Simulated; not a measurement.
# HfCrN: one candidate of a structure search, part 3 of 3

Where does this trial cell of HfCrN go when cell and atoms are let free?

DFT PBE, scalar-relativistic, plane waves, PAW. Earlier steps stand in the parts before.

### 5 Changing settings: mp_grid.shift [0.5, 0.5, 0.5], dispersion d3bjatm

Contents of input.yaml:

```yaml
crystal:
  lattice:
    - [3.6903457165, 0.0, 0.0]
    - [-1.8451728582, 3.1959331392, 0.0]
    - [0.0, 0.0, 3.9592081441]
  atoms:
    - { symbol: Hf, position: [0.0, 0.0, 0.5] }
    - { symbol: Cr, position: [0.6666666667, 0.3333333333, 0.0], spin: 1.95 }
    - { symbol: "N", position: [0.6666666667, 0.3333333333, 0.5] }
basis:
  ecutwfc: 420
kpoints:
  mp_grid: { grid: [12, 12, 12], shift: [0.5, 0.5, 0.5] }
hamiltonian:
  xc: pbe
  dispersion: d3bjatm
scf:
  occupations: { method: gaussian, width: 0.1 }
output:
  forces: true
  eigenvalues: true
  stress: true
magnetization:
  spin_polarized: true
```

The run is started by

```bash
dft run input.yaml --threads 1 --pin off --max-ram 2560MiB --backend cpu --events-out ev --progress --plain --runs-dir out
```

Log:

```text
Warning: crystal.symmetry: narrowed to the stabiliser of the k-point mesh — unitary ops 12 → 4; excluded 8 operations that carry a point of the 12×12×12 mesh (shift [0.5, 0.5, 0.5]) off the mesh (the run samples exactly the mesh kpoints.mp_grid names, as under crystal.symmetry.detect: false, and its converged state has the mesh's symmetry, not the crystal's; ε∞, the Born charges and the force constants of a linear response (`dielectric:` by the response, `phonons.method: dfpt`) are averaged over those of the crystal's operations that the state keeps within a tolerance, where `mesh_tensors`, `unaveraged_element` or `gamma_mean_max_change_ev_ang2` stands beside them; a row that `dielectric.field_direction` solves alone is averaged likewise, with nothing beside; a Γ-centred mesh of equal divisions is mapped onto itself by every operation and keeps the whole group, as does a half-shifted one under kpoints.further_shifts: images)
Warning: RAYON_NUM_THREADS=1 ignored (pool sized by the plan → 1); use --threads N
Engine: dft, x86_64-unknown-linux-gnu
Pseudopotentials: kind: paw
Pseudopotential: Hf, paw, valence charge 26, recommended cutoff 420 eV (normal), Hf.paw
Pseudopotential: Cr, paw, valence charge 14, recommended cutoff 420 eV (normal), Cr.paw
Pseudopotential: N, paw, valence charge 5, recommended cutoff 420 eV (normal), N.paw
Functional definition: PBE
  parameter kappa = 0.804
  parameter beta = 0.06672455060314922
  exchange = pbe_x(kappa = kappa, mu = beta*pi^2/3)
  correlation = pbe_c(beta = beta)
Crystal: 3 atoms, lattice volume = 46.695 Å³
Basis set: ecut = 420 eV, 901 PW (Γ), exchange–correlation on 50×50×54 points (8 copies of the dense FFT grid, shifted against one another)
Bands: 29, of which v1, the nominal top of the filled ones, is band 23 counted from 1 (22 counted from 0)
Symmetry: 4 space group operations
k-points: 252 of 1728 (time reversal used)
Non-local potential: Hf, projectors of the file, l = 0: 3, l = 1: 2, l = 2: 2, l = 3: 3
Non-local potential: Cr, projectors of the file, l = 0: 3, l = 1: 2, l = 2: 3, l = 3: 1
Non-local potential: N, projectors of the file, l = 0: 2, l = 1: 2, l = 2: 1
PAW form: soft (Blöchl's): semilocal exchange-correlation on the pseudo side does not see the compensation charge
PAW one-centre angular grid: Hf, 590 points (default); XC on 64 Gauss nodes
PAW one-centre angular grid: Cr, 590 points (default); XC on 64 Gauss nodes
PAW one-centre angular grid: N, 110 points (default); XC on 64 Gauss nodes
Initial density: superposition of atomic densities (chi_scale 0.1, normalization cell, long waves kept (reshape's long-wave potential 0.00 eV rms))
Starting moments: Σ|m| = 1.95 μB on 1 of 3 sites
Initial wavefunctions: pseudopotential atomic-orbital guess
Functional: x = pbe(κ = 0.804, μ = 0.2195149727645171), c = pbe(β = 0.06672455060314922)
SCF iter   1: F=—  HF=-19487.917954 eV  |F-HF|=—  |Δ(HF+E_count)|=         —  Δρ=1.59e-1 (↑1.59e-1 ↓6.62e-2)  dr2=2.95e1  dr2_m=1.17e0  M=0.573 μB ∫|m|=0.735 μB  β_m=0.30  ethr=3.10e-3  ⟨swp⟩=3.7  Hψ=48039  notcnv=0
Mixer restart at iter 1: flushing history
preconditioner: auto → Kerker (q_TF=auto, 2.712 Å⁻¹)  [metal: Δε(μ)=0.001 eV  Ē_g=12.297 eV  σ=0.100 eV  W_gap=0.01  n_scr=20 (ndim 8)  ℏωp=29.3 eV  f_vac=0.000  D(μ)=2.84/eV (n_scr^D=22)]
spin=Collinear: Kerker preconditioning applied to the charge; magnetization (m = ρ↑ − ρ↓) channel mixes plain (no charge-response kernel on spin).
SCF iter   2: F=—  HF=-19486.157485 eV  |F-HF|=—  |Δ(HF+E_count)|=    1.76e0  Δρ=6.71e-2 (↑6.71e-2 ↓2.80e-2)  dr2=5.85e0  dr2_m=3.04e-1  M=0.710 μB ∫|m|=0.882 μB  β_m=0.39  ethr=3.10e-3  ⟨swp⟩=3.1  Hψ=35026  notcnv=0  defer=719
SCF iter   3: F=—  HF=-19485.273682 eV  |F-HF|=—  |Δ(HF+E_count)|=   8.84e-1  Δρ=7.87e-2 (↑7.87e-2 ↓5.64e-2)  dr2=4.31e-1  dr2_m=1.83e0  M=2.435 μB ∫|m|=2.527 μB  β_m=0.44  ethr=3.10e-3  ⟨swp⟩=2.8  Hψ=24575  notcnv=0  defer=690
SCF iter   4: F=—  HF=-19485.206559 eV  |F-HF|=—  |Δ(HF+E_count)|=   6.71e-2  Δρ=6.10e-2 (↑6.10e-2 ↓4.51e-2)  dr2=2.44e-1  dr2_m=1.14e0  M=2.496 μB ∫|m|=2.598 μB  β_m=0.71  ethr=9.59e-4  ⟨swp⟩=2.3  Hψ=22619  notcnv=0  defer=611
SCF iter   5: F=—  HF=-19485.338229 eV  |F-HF|=—  |Δ(HF+E_count)|=   1.32e-1  Δρ=3.97e-2 (↑3.97e-2 ↓1.88e-2)  dr2=2.48e-1  dr2_m=3.56e-1  M=2.792 μB ∫|m|=2.945 μB  β_m=0.84  ethr=5.42e-4  ⟨swp⟩=2.6  Hψ=29108  notcnv=0  defer=611
SCF iter   6: F=—  HF=-19485.316952 eV  |F-HF|=—  |Δ(HF+E_count)|=   2.13e-2  Δρ=1.04e-2 (↑1.04e-2 ↓9.26e-3)  dr2=9.85e-3  dr2_m=3.99e-2  M=2.746 μB ∫|m|=2.913 μB  β_m=0.70  ethr=5.42e-4  ⟨swp⟩=2.4  Hψ=28714  notcnv=0  defer=624
SCF iter   7: F=—  HF=-19485.310017 eV  |F-HF|=—  |Δ(HF+E_count)|=   6.93e-3  Δρ=5.85e-3 (↑5.65e-3 ↓5.85e-3)  dr2=3.61e-3  dr2_m=1.37e-2  M=2.761 μB ∫|m|=2.934 μB  β_m=0.85  ethr=2.19e-5  ⟨swp⟩=2.1  Hψ=24193  notcnv=0  defer=605
SCF iter   8: F=—  HF=-19485.308147 eV  |F-HF|=—  |Δ(HF+E_count)|=   1.87e-3  Δρ=2.34e-3 (↑1.31e-3 ↓2.34e-3)  dr2=1.43e-3  dr2_m=1.21e-3  M=2.777 μB ∫|m|=2.957 μB  β_m=0.82  ethr=8.02e-6  ⟨swp⟩=2.1  Hψ=22367  notcnv=0  defer=607
SCF iter   9: F=—  HF=-19485.308141 eV  |F-HF|=—  |Δ(HF+E_count)|=   5.84e-6  Δρ=8.68e-4 (↑8.68e-4 ↓3.86e-4)  dr2=8.95e-4  dr2_m=4.11e-5  M=2.781 μB ∫|m|=2.964 μB  β_m=0.88  ethr=3.19e-6  ⟨swp⟩=2.0  Hψ=21930  notcnv=0  defer=607
SCF iter  10: F=—  HF=-19485.308306 eV  |F-HF|=—  |Δ(HF+E_count)|=   1.65e-4  Δρ=2.04e-4 (↑2.04e-4 ↓1.29e-4)  dr2=6.26e-5  dr2_m=1.40e-6  M=2.785 μB ∫|m|=2.967 μB  β_m=0.94  ethr=1.99e-6  ⟨swp⟩=2.0  Hψ=16694  notcnv=0  defer=607
SCF iter  11: F=—  HF=-19485.307917 eV  |F-HF|=—  |Δ(HF+E_count)|=   3.89e-4  Δρ=3.51e-5 (↑3.51e-5 ↓3.10e-5)  dr2=1.02e-6  dr2_m=1.91e-7  M=2.785 μB ∫|m|=2.968 μB  β_m=0.97  ethr=1.39e-7  ⟨swp⟩=2.0  Hψ=23147  notcnv=0  defer=606
SCF iter  12: F=—  HF=-19485.307917 eV  |F-HF|=—  |Δ(HF+E_count)|=   5.22e-7  Δρ=1.18e-5 (↑1.18e-5 ↓8.26e-6)  dr2=1.28e-7  dr2_m=2.45e-8  M=2.785 μB ∫|m|=2.967 μB  β_m=0.98  ethr=2.27e-9  ⟨swp⟩=2.0  Hψ=23226  notcnv=0  defer=606
SCF iter  13: F=—  HF=-19485.307917 eV  |F-HF|=—  |Δ(HF+E_count)|=   6.10e-8  Δρ=1.34e-5 (↑1.34e-5 ↓2.23e-6)  dr2=1.16e-7  dr2_m=1.89e-8  M=2.785 μB ∫|m|=2.968 μB  β_m=0.99  ethr=2.84e-10  ⟨swp⟩=2.9  Hψ=26219  notcnv=0  defer=606
SCF iter  14: F=—  HF=-19485.307917 eV  |F-HF|=—  |Δ(HF+E_count)|=   1.94e-9  Δρ=1.58e-6 (↑1.58e-6 ↓9.10e-7)  dr2=1.91e-9  dr2_m=2.65e-10  M=2.785 μB ∫|m|=2.968 μB  β_m=1.00  ethr=2.59e-10  ⟨swp⟩=2.0  Hψ=17408  notcnv=0  defer=606
SCF iter  15: F=-19485.307917 eV  HF=-19485.307917 eV  |F-HF|=1.09e-10  |Δ(HF+E_count)|=  5.31e-10  Δρ=5.39e-7 (↑5.39e-7 ↓2.59e-7)  dr2=2.70e-10  dr2_m=2.40e-11  M=2.785 μB ∫|m|=2.968 μB  ethr=4.24e-12  ⟨swp⟩=5.5  Hψ=51565  notcnv=0
SCF 1 converged in 15 iterations: F = -19485.307917 eV  dr2 = 2.70e-10
SCF converged after 15 iterations
Magnetization: 2.7853 μB (23.8927 up, 21.1073 down)
Absolute magnetization: 2.9687 μB (∫|ρ↑−ρ↓|, with the PAW one-centre terms)
Spin contamination: 0.1462 ħ² per cell (⟨S²⟩ above its minimum at these occupations)
Per-site moments (μB) at R_I (Å): [(0.005413532249900598, 0.8788816132849618), (2.187193720429352, 0.816586679720625), (-0.011356447851991865, 0.816586679720625)]
Free energy (F): -19485.307917 eV
Harris-Foulkes:  -19485.307917 eV  (|F-HF|=1.09e-10)
Internal energy: -19485.297200 eV  (E = F + TS)
E sigma→0 (E₀):  -19485.302559 eV
Entropy (-TS):   -0.010718 eV (-3.573 meV/atom)
Fermi energy:    15.605962 eV
--- Per-component energies (eV) ---
  E_band       = -248.078521
  E_kinetic    = 896.944012
  E_local      = -7532.535711  (includes V_loc(G=0)·N_el)
  E_nonlocal   = -1115.597914
  E_hartree    = 3430.695340
  E_xc         = -498.249597
  E_vxc        = -518.674820  (∫ρ·V_xc dr)
  E_paw        = -8252.816232  (= ΣΔE_a)
  E_vpaw       = 1160.394789  (= ΣTr[D̂ρ^β])
  E_aug_tail   = 0.000467  (compensation charges beyond the density's cutoff)
  E_ewald      = -6412.884301
  E_disp       = -0.853264  (pairwise vdW)
  E_smearing   = -0.010718  (= −TS)
  E_closure    = -0.000000  (closes the sum)
  Σ components = -19485.307917   (vs F -19485.307917, Δ=0.00e0)
--- Forces (eV/Å), atoms counted from 1 ---
  atom   1  Hf    -0.00200379     0.00115689    -0.00000000
  atom   2  Cr     0.00037607    -0.00021712     0.00000000
  atom   3  N      0.00162757    -0.00093968     0.00000000
  max |Σ_I F_I| component: 1.47e-7 eV/Å
--- Stress (GPa, compression-positive) ---
       -2.822243      -0.017850       0.000000
       -0.017850      -2.842854       0.000000
        0.000000       0.000000      -3.057509
  P = ⅓ Tr σ = -2.9075 GPa (-29.075 kbar)
--- Band table (eV; the first three rows and the last of 504) ---
  k-point 0 ↑: bands = ["-56.9246", "-46.5850", "-28.4461", "-28.2324", "-28.2314", "-15.3447", "-15.3340", "-15.1755", "-0.6896", "3.4783", "3.4791", "3.4821", "3.4902", "3.4924", "3.4951", "3.5405", "9.9420", "10.1400", "11.0462", "11.5796", "13.9890", "14.0065", "14.3937", "14.4619", "16.5080", "18.6378", "18.8697", "18.8785", "22.5621"]
  k-point 1 ↑: bands = ["-56.9246", "-46.5850", "-28.4467", "-28.2323", "-28.2313", "-15.3444", "-15.3339", "-15.1821", "-0.6234", "3.4784", "3.4793", "3.4822", "3.4908", "3.4930", "3.4938", "3.5423", "9.8807", "10.0550", "10.9083", "11.4335", "14.1345", "14.1482", "14.3803", "14.4474", "16.8705", "18.6007", "18.8467", "18.9031", "22.5562"]
  k-point 2 ↑: bands = ["-56.9245", "-46.5849", "-28.4478", "-28.2321", "-28.2311", "-15.3441", "-15.3338", "-15.1933", "-0.5048", "3.4785", "3.4797", "3.4822", "3.4915", "3.4918", "3.4940", "3.5457", "9.7741", "9.9209", "10.3763", "11.6053", "14.1491", "14.1799", "14.6061", "14.6391", "17.3694", "18.5030", "18.7833", "18.8965", "21.9233"]
  k-point 251 ↓: bands = ["-54.2131", "-46.5754", "-26.0020", "-25.4707", "-25.4621", "-15.5557", "-15.3793", "-15.1988", "0.7186", "3.4449", "3.4476", "3.4706", "3.4915", "3.4991", "3.5059", "3.5469", "9.1216", "9.6676", "11.3067", "14.3811", "15.6466", "16.2385", "16.8457", "17.1837", "17.7870", "17.8932", "18.1218", "20.1373", "20.4193"]
```

It took 2.2 min on 1 thread of AMD EPYC (Zen 3), shared host; peak memory 0.86 GiB.

| run | ending | energy change | pressure (GPa) | gap (eV) | abs. moment (μB) | force (eV/Å) | cycles | time |
| --- | --- | --- | --- | --- | --- | --- | --- | --- |
| step 4 | converged | 0 | 0.0 | 0.00 | 2.96 | 0.00 | - | 15 min |
| variant | converged | -284.9 meV/atom (offset of the dispersion model) | -2.9 | 0.00 | 2.97 | 0.00 | 15 | 2.2 min |

Changing the k-point mesh and dispersion term moves the energy by -284.9 meV/atom, and the pressure goes from 0.0 to -2.9 GPa.

### 6 Results

The summary covers parts 1 to 3. Changes of volume or cell count from the first structure of part 1.

| quantity | value |
| --- | --- |
| symmetry at the end (tolerance 0.05 Å) | space group P-6m2 (No. 187) |
| conventional cell | a = 3.690 Å, b = 3.690 Å, c = 3.959 Å, α = 90.00°, β = 90.00°, γ = 120.00° |
| volume | 15.57 Å³/atom |
| energy over the elements (uncorrected; H, N, O, F and Cl as molecules) | -0.44 eV/atom |
| gap on the mesh | none (metal) |
| total moment | 2.78 μB/cell |

What this shows: The space group P-6m2 (No. 187) is kept, and the volume per atom shrinks by 15.8 % from the first guess. A negative formation energy is needed for stability but isn't enough; other structures and compounds were not set against it here. No finished test with a distortion of lower symmetry is shown, so the end may be a saddle point. Spin-orbit coupling is left out for Hf. Other magnetic orders were not searched.
